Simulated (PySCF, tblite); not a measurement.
# C3H7BrSi2: geometry, infrared bands and NMR shifts

Wanted: the infrared bands and NMR shifts of C3H7BrSi2 (`C#C[SiH2][SiH2]CBr`), by calculation.

Programs: tblite 0.8.0 and PySCF 2.14.0, with density-fitted response routines of our own. Each step states its level of theory. These are calculated values for one molecule in the gas phase, unless marked as measured. Atoms count from 0, in the outputs and in this text.

## 1. Starting geometry

13 atoms, charge 0, multiplicity 1; geometry from: force field or distance geometry start.

Bonds of the start (Å): C0–C1 1.24, C1–Si2 1.81, Si2–Si3 2.25, Si3–C4 1.90, C4–Br5 1.93, C0–H6 1.05, Si2–H7 1.47, Si2–H8 1.48, Si3–H9 1.46, Si3–H10 1.46, C4–H11 1.10, C4–H12 1.12.

## 2. Geometry optimisation with GFN2-xTB

What the job is given:

```
{"job": {"kind": "relax", "xc": "GFN2-xTB", "basis": "xTB"}, "charge": 0, "multiplicity": 1}
C      2.959700     0.329400     0.979100
C      2.114000    -0.059100     0.161700
Si     0.882200    -0.677300    -1.006100
Si    -0.979500     0.569700    -0.757000
C     -1.828600     0.106600     0.879000
Br    -2.315500    -1.761100     0.922800
H      3.665100     0.693300     1.673500
H      1.437900    -0.561500    -2.361300
H      0.467800    -2.060900    -0.688000
H     -1.866300     0.361000    -1.901200
H     -0.553300     1.957000    -0.595200
H     -1.206800     0.403900     1.740800
H     -2.781100     0.699400     0.934300
```

On the command line:

```
> OMP_NUM_THREADS=1 python probes_run.py task.json out
```

This one command runs all jobs of the session in turn.

Standard output:

```text
step      E/eV     max force
  0    -474.11876    4.468
  1    -473.86219   11.436
  2    -474.26425    0.623
  3    -474.28252    0.412
  4    -474.34487    0.963
  5    -474.36503    0.711
  6    -474.38059    0.334
  7    -474.39020    0.290
  8    -474.40168    0.509
  9    -474.41095    0.431
 10    -474.41865    0.266
 11    -474.42192    0.122
 12    -474.42340    0.123
 13    -474.42455    0.105
 14    -474.42549    0.079
 15    -474.42610    0.053
 16    -474.42650    0.056
 17    -474.42686    0.058
 18    -474.42724    0.058
 19    -474.42757    0.052
 20    -474.42782    0.042
 21    -474.42806    0.045
 22    -474.42830    0.040
 23    -474.42854    0.049
 24    -474.42880    0.055
 25    -474.42910    0.057
 26    -474.42943    0.065
 27    -474.42974    0.048
 28    -474.42998    0.039
 29    -474.43021    0.043
 30    -474.43052    0.054
 31    -474.43088    0.057
 32    -474.43119    0.050
 33    -474.43141    0.050
 34    -474.43158    0.045
 35    -474.43180    0.042
 36    -474.43208    0.058
 37    -474.43233    0.046
 38    -474.43249    0.040
 39    -474.43260    0.038
 40    -474.43273    0.036
 41    -474.43288    0.047
 42    -474.43301    0.035
 43    -474.43311    0.027
 44    -474.43321    0.029
 45    -474.43333    0.040
 46    -474.43347    0.047
 47    -474.43358    0.029
 48    -474.43363    0.016
 49    -474.43366    0.010
 50    -474.43368    0.017
 51    -474.43371    0.018
 52    -474.43374    0.023
 53    -474.43377    0.019
 54    -474.43379    0.009
```

Hardware: 1 thread of Arm Neoverse V2, shared host.

Step by step: (not every step is listed) (the energy doesn't fall at every step)

```csv
step,energy from step 0 (eV),largest force (eV/Å)
0,0.0000,4.4676
1,0.2566,11.4363
2,-0.1455,0.6226
3,-0.1638,0.4123
4,-0.2261,0.9631
5,-0.2463,0.7108
6,-0.2618,0.3340
7,-0.2714,0.2896
8,-0.2829,0.5086
12,-0.3046,0.1233
16,-0.3077,0.0557
20,-0.3091,0.0417
24,-0.3100,0.0547
28,-0.3112,0.0393
32,-0.3124,0.0500
36,-0.3133,0.0578
40,-0.3140,0.0365
44,-0.3144,0.0294
48,-0.3149,0.0158
49,-0.3149,0.0102
50,-0.3149,0.0169
51,-0.3150,0.0177
52,-0.3150,0.0230
53,-0.3150,0.0186
54,-0.3150,0.0087
```

Close pairs (by a distance rule), those that changed most:

```csv
bond,before (Å),after (Å),change (Å)
Si2–Si3,2.255,2.321,+0.066
C1–Si2,1.806,1.852,+0.046
C4–H12,1.123,1.087,-0.036
C0–C1,1.239,1.203,-0.036
C4–Br5,1.931,1.955,+0.024
Si3–C4,1.901,1.917,+0.017
C4–H11,1.104,1.087,-0.016
Si2–H8,1.479,1.467,-0.012
```

The final coordinates are the input of the step that follows.

## 3. Vibrational analysis with GFN2-xTB

What the job is given:

```
{"job": {"kind": "ir", "xc": "GFN2-xTB", "basis": "xTB"}, "charge": 0, "multiplicity": 1}
C      2.994466     0.302311     0.994142
C      2.189533    -0.100625     0.196337
Si     0.925805    -0.711191    -1.012457
Si    -0.986839     0.582971    -0.784463
C     -1.866612     0.187055     0.872308
Br    -2.464658    -1.674290     0.874693
H      3.704287     0.653506     1.687796
H      1.507594    -0.561973    -2.352994
H      0.741585    -2.138688    -0.727094
H     -2.004756     0.341207    -1.815001
H     -0.771310     2.036399    -0.719058
H     -1.215562     0.295217     1.736426
H     -2.757921     0.788587     1.031639
```

Standard output:

```text
mode    cm-1     km/mol
  1      -8.9      0.48
  2      53.3      3.00
  3      73.5      0.43
  4     120.0      0.49
  5     171.3      4.20
  6     208.2      2.10
  7     255.7     15.30
  8     379.4     41.58
  9     415.7     45.80
 10     441.9      4.21
 11     515.8     21.08
 12     556.4     16.47
 13     608.9     87.30
 14     639.9    196.60
 15     660.8    122.00
 16     676.4     21.58
 17     685.8     33.57
 18     699.6    407.29
 19     726.3     41.75
 20     746.9    162.80
 21     781.2    204.23
 22     798.2    119.66
 23    1083.9     11.95
 24    1174.0     13.86
 25    1435.1     16.09
 26    2194.6    205.31
 27    2200.3     79.79
 28    2204.2    381.21
 29    2218.6    255.45
 30    2226.2    291.47
 31    3004.0      6.91
 32    3004.8     11.72
 33    3349.4      0.97
```

The strongest bands and the atoms that carry them (share of the mass-weighted mode):

```csv
cm⁻¹,km/mol,atoms
640,196.6,"H7 27 %, H8 26 %, H6 10 %"
700,407.3,"Si2 24 %, H6 17 %, H7 14 %, H8 12 %"
747,162.8,"H12 17 %, H9 16 %, C4 15 %, Si3 14 %"
781,204.2,"H9 26 %, H10 25 %, H8 23 %, H7 20 %"
2195,205.3,H10 86 %
2204,381.2,H7 76 %
2219,255.4,H9 91 %
2226,291.5,H8 81 %
```

## 4. NMR shieldings: PBE0/pcSseg-1

The job, as its differences from that of step 3:

```diff
@@ -1,2 +1,2 @@
-{"job": {"kind": "ir", "xc": "GFN2-xTB", "basis": "xTB"}, "charge": 0, "multiplicity": 1}
+{"job": {"kind": "nmr", "xc": "PBE0", "basis": "pcSseg-1"}, "charge": 0, "multiplicity": 1}
 C      2.994466     0.302311     0.994142
```

Level: GIAO PBE0/pcSseg-1 NMR shielding, non-relativistic, gas phase.

Standard output:

```text
coarse grid: 53000 points
cycle   1  E = -3270.5622414408  dE = -8.915e-01  |g| = 7.607e-01  |ddm| = 3.393e+00
cycle   2  E = -3270.5671425692  dE = -4.901e-03  |g| = 4.723e-01  |ddm| = 8.546e-01
cycle   3  E = -3270.5986356138  dE = -3.149e-02  |g| = 1.613e-01  |ddm| = 5.157e-01
cycle   4  E = -3270.6033199090  dE = -4.684e-03  |g| = 8.672e-02  |ddm| = 1.718e-01
cycle   5  E = -3270.6051725970  dE = -1.853e-03  |g| = 1.448e-02  |ddm| = 6.742e-02
cycle   6  E = -3270.6052277794  dE = -5.518e-05  |g| = 4.081e-03  |ddm| = 1.668e-02
cycle   7  E = -3270.6052321890  dE = -4.410e-06  |g| = 1.193e-03  |ddm| = 4.531e-03
final grid: 108160 points
cycle   8  E = -3270.6051971957  dE =  3.105e-07  |g| = 1.647e-03  |ddm| = 3.053e-03
cycle   9  E = -3270.6051962255  dE =  9.702e-07  |g| = 2.534e-03  |ddm| = 3.633e-03
cycle  10  E = -3270.6051978540  dE = -1.628e-06  |g| = 3.430e-04  |ddm| = 2.199e-03
cycle  11  E = -3270.6051978847  dE = -3.071e-08  |g| = 6.429e-05  |ddm| = 2.849e-04
cycle  12  E = -3270.6051978858  dE = -1.133e-09  |g| = 5.566e-06  |ddm| = 6.098e-05
cycle  13  E = -3270.6051978858  dE = -5.457e-12  |g| = 9.105e-07  |ddm| = 6.796e-06
converged SCF energy = -3270.6051978858

GIAO shielding tensors (ppm)
atom      isotropic    diamagn.    paramagn.     s11        s22        s33       span
  0 C       80.258     260.285    -180.027     -6.359     -3.192    250.327    256.686
  1 C      103.984     260.151    -156.167      9.592     12.013    290.347    280.755
  2 Si     451.704     879.356    -427.652    436.905    449.911    468.295     31.390
  3 Si     412.226     879.275    -467.048    375.702    403.982    456.995     81.292
  4 C      165.517     251.563     -86.046    144.174    151.678    200.701     56.526
  5 Br    2396.884    3122.581    -725.697   2049.642   2120.435   3020.574    970.931
  6 H       29.767      32.929      -3.162     24.443     24.716     40.141     15.698
  7 H       27.417      27.114       0.303     23.302     25.759     33.190      9.888
  8 H       27.031      27.460      -0.429     23.480     26.479     31.133      7.654
  9 H       27.683      28.562      -0.878     23.645     26.462     32.943      9.298
 10 H       27.323      29.183      -1.860     23.516     24.897     33.555     10.039
 11 H       28.787      31.186      -2.399     23.122     26.771     36.469     13.346
 12 H       28.680      28.863      -0.183     21.308     27.336     37.397     16.089
```

It took 34 s on 1 thread of Arm Neoverse V2, shared host; peak memory 0.84 GiB.

The references, computed at this level on geometries of the same kind, shield at (ppm): ¹H TMS 31.72, ¹³C TMS 186.9, ²⁹Si TMS 349.2, ⁷⁹Br HBr 2622. Their shielding less the atom's gives the shift. The references are single molecules in the gas phase. Atoms listed in one row are averaged.

```csv
atoms,environment,σ (ppm),δ (ppm),δ scaled to CDCl3
C0,terminal alkyne carbon,80.3,106.7,102.2
C1,alkyne carbon,104.0,82.9,79.0
C4,sp3 CH2 bonded to Br and Si,165.5,21.4,4.1
"H7, H8","hydrogen on a silicon bonded to C, Si",27.22,4.49,–
"H9, H10","hydrogen on a silicon bonded to C, Si",27.50,4.21,–
"H11, H12",hydrogen on an sp3 CH2 bonded to Br and Si,28.73,2.98,2.92
H6,hydrogen on a terminal alkyne carbon,29.77,1.95,1.94
Si3,"silicon bonded to C, Si, 2 H",412.2,-63.1,–
Si2,"silicon bonded to C, Si, 2 H",451.7,-102.5,–
Br5,bromine bonded to C,2397,225,–
```

The scaled column applies a straight-line fit of computed shieldings to shifts measured in CDCl3, with any fitted terms for Cl, Br or S neighbours (root-mean-square error 0.16 ppm for H, 1.9 ppm for C).

Charges from the same density, by scheme (e):

```csv
atoms,Mulliken,IAO,Hirshfeld,ESP fit
C0,-0.19,-0.19,-0.09,-0.37
C1,-0.18,-0.32,-0.16,-0.07
Si2,0.41,0.48,0.27,0.16
Si3,0.35,0.47,0.24,0.40
C4,-0.48,-0.56,-0.14,-0.63
Br5,-0.18,-0.06,-0.05,-0.08
```

Mayer bond orders: C0–C1 2.56, C1–Si2 0.91, Si2–Si3 0.90, Si3–C4 0.85, C4–Br5 0.98.

The fields below are evaluated on a grid from the run's orbitals.

Frontier orbitals at PBE0/pcSseg-1, with the share of their density that lies nearest to each atom:

```csv
orbital,energy (eV),lies on
HOMO,-7.73,Br5 72 %; C4 9 %
LUMO,-0.67,Br5 14 %; Si3 13 %; C4 10 %
```

ELF in a plane through or near 6 of the atoms.

Ten even steps from '0' (0.00) to '9' (1.00):
```
0000000000000000000000000000
0000000000000000000000000000
0000000000000000000000000000
0000000000000000000000000000
0000376100000004520000000000
0002999622100049961131000000
0005999866420049985898100000
0002899357630017967999200000
0000365568750003723996000000
0000257834672345997420000000
0000246743884882365100000000
0000023568701893034200000000
0000000013311597599840000000
0000000027973464599980000000
0000000189999310279960000000
0000000299999200025410000000
0000000059996000000000000000
0000000001220000000000000000
0000000000000000000000000000
0000000000000000000000000000
```
The map spans 12.6 Å across and 10.1 Å up, centred on the molecule. Atoms in the plane (x, y in Å): C0 (-3.0, 1.0), C1 (-2.2, 0.1), C4 (1.9, 0.9), H6 (-3.7, 1.8), H7 (-1.5, -2.4), H12 (2.8, 1.3).

On the surface of density 0.002 e/bohr³ the electrostatic potential runs from -0.69 V near C1 to 1.55 V near H6.

## 5. What came out

```
                                                              quantity                       value
                             strongest single infrared mode (GFN2-xTB)        700 cm⁻¹, 407 km/mol
                                          zero-point energy (GFN2-xTB)               49.0 kcal/mol
                                ¹³C shifts against TMS (PBE0/pcSseg-1)       106.7, 82.9, 21.4 ppm
¹H shifts against TMS (PBE0/pcSseg-1, means over atoms taken as alike)  4.49, 4.21, 2.98, 1.95 ppm
                               ²⁹Si shifts against TMS (PBE0/pcSseg-1)           -63.1, -102.5 ppm
                               ⁷⁹Br shifts against HBr (PBE0/pcSseg-1)                     225 ppm
                                 surface potential, least and greatest          -0.69 V and 1.55 V
```

What this shows: Relaxing lowered the energy by 0.315 eV in 54 steps; the close pair that moved most is Si2–Si3, from 2.255 to 2.321 Å. The lowest mode is slightly imaginary (9i cm⁻¹), a soft motion within the noise of the Hessian, so the minimum is not strictly shown. The strongest single mode, at 700 cm⁻¹, is spread over several atoms, Si2, H6, H7, H8 among them. GFN2-xTB is a fitted tight-binding method: band positions and strengths are rough. Its intensities can rank the bands wrongly. C4 stands next to heavy halogen, whose spin-orbit shielding this run leaves out, so the computed shift lies too far downfield, most of all for carbon beside Br or I. At PBE0/pcSseg-1: The widest tensor belongs to Br5: span 971 ppm, with a paramagnetic part of -726 ppm. At PBE0/pcSseg-1, counted by nearest atom on the grid, the HOMO lies on Br5 72 %; C4 9 %, the LUMO on Br5 14 %; Si3 13 %. Spin-orbit coupling is left out, which matters for shieldings and couplings at and beside the heavy atoms.
